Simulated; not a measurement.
# H3PSe: vertical spin-state energies

The task is vertical spin-state energies, for H3PSe.

Program: an electronic-structure code through its Python package. Level of theory: MP2/def2-TZVP. These are calculated values, not measurements.

## (1) The structure

Bond lengths: P1–Se2 2.262 Å, P1–H3 1.375 Å, P1–H4 1.453 Å, Se2–H5 1.537 Å. Angles: P1–Se2–H5 92.4°, Se2–P1–H3 97.5°, Se2–P1–H4 91.5°, H3–P1–H4 94.8°.

No structure file is read: the coordinates are typed or built in the script.

## (2) The script

File spin_h3pse.py:

```python
"""Vertical spin-state energies of H3PSe."""

import dft
from ase import Atoms

atoms = Atoms(["P", "Se", "H", "H", "H"], positions=[
    (-0.6849, -0.3704, 0.5329),
    (1.2834, 0.6456, 0.0727),
    (-0.1878, -1.6328, 0.7582),
    (-0.9434, -0.5916, -0.88),
    (0.5826, 1.8756, -0.5252),
])
h3pse = dft.Crystal.molecule_from_ase(atoms)

calculation = (
    h3pse.calculation()
    .basis(gaussian="def2-TZVP")
    .correlation("mp2")
)
found = {}
for unpaired in [0, 2]:
    r = calculation.spin("collinear", total=unpaired).run().report
    s = unpaired / 2
    found[unpaired] = r["free_energy_ev"]
    print(f"2S+1 = {unpaired + 1}: E = {found[unpaired]:.5f} eV, <S^2> = {abs(r['mean_field']['state']['spin_squared']):.3f} (pure state {s * (s + 1):.2f})")
lowest = min(found, key=found.get)
for unpaired, e in found.items():
    print(f"multiplicity {unpaired + 1}: {23.060548 * (e - found[lowest]):.1f} kcal/mol above the lowest")
```

## (3) The calls as engine input

The engine receives this input (first run):

```yaml
crystal:
  periodic: [false, false, false]
  atoms:
    - { symbol: P, position_ang: [-0.6849, -0.3704, 0.5329] }
    - { symbol: Se, position_ang: [1.2834, 0.6456, 0.0727] }
    - { symbol: H, position_ang: [-0.1878, -1.6328, 0.7582] }
    - { symbol: H, position_ang: [-0.9434, -0.5916, -0.88] }
    - { symbol: H, position_ang: [0.5826, 1.8756, -0.5252] }
basis:
  gaussian:
    orbitals: def2-TZVP
magnetization:
  spin_polarized: true
  initial_magnetization: 0.0
correlation:
  method: mp2
```

## (4) The run

Run with:

```bash
> python spin_h3pse.py
```

Output:

```text
2S+1 = 1: E = -74634.21640 eV, <S^2> = 0.000 (pure state 0.00)
2S+1 = 3: E = -74630.19558 eV, <S^2> = 2.040 (pure state 2.00)
multiplicity 1: 0.0 kcal/mol above the lowest
multiplicity 3: 92.7 kcal/mol above the lowest
```

It took 8.3 s on 1 thread of Arm Neoverse V2, shared host; peak memory 0.28 GiB.

## (5) What changed from run to run

The engine's inputs for the other runs:

Run 2, against run 1:

```diff
@@ -14 +14 @@
-  initial_magnetization: 0.0
+  initial_magnetization: 2.0
```

## (6) The runs side by side

One row for each of the 2 runs:

```
run  2S+1  energy from run 1 (eV)  <S²>  iterations in all  CPU time (s)
  1     1                  0.0000  0.00                 13           1.7
  2     3                  4.0208  2.04                 53           6.2
```

## (7) Outcome

| quantity | value |
| --- | --- |
| runs compared | 2 |
| lowest | run 1 (2S+1 = 1) |
| next above it by | 4.021 eV |

In words: In order: multiplicity 1 (+0.00 eV) and multiplicity 3 (+4.02 eV), all at the one geometry. The geometry is a force-field or estimated start, not a minimum of this method, and the basis set is short of its limit. All parts are taken at fixed geometry, without zero-point energy.
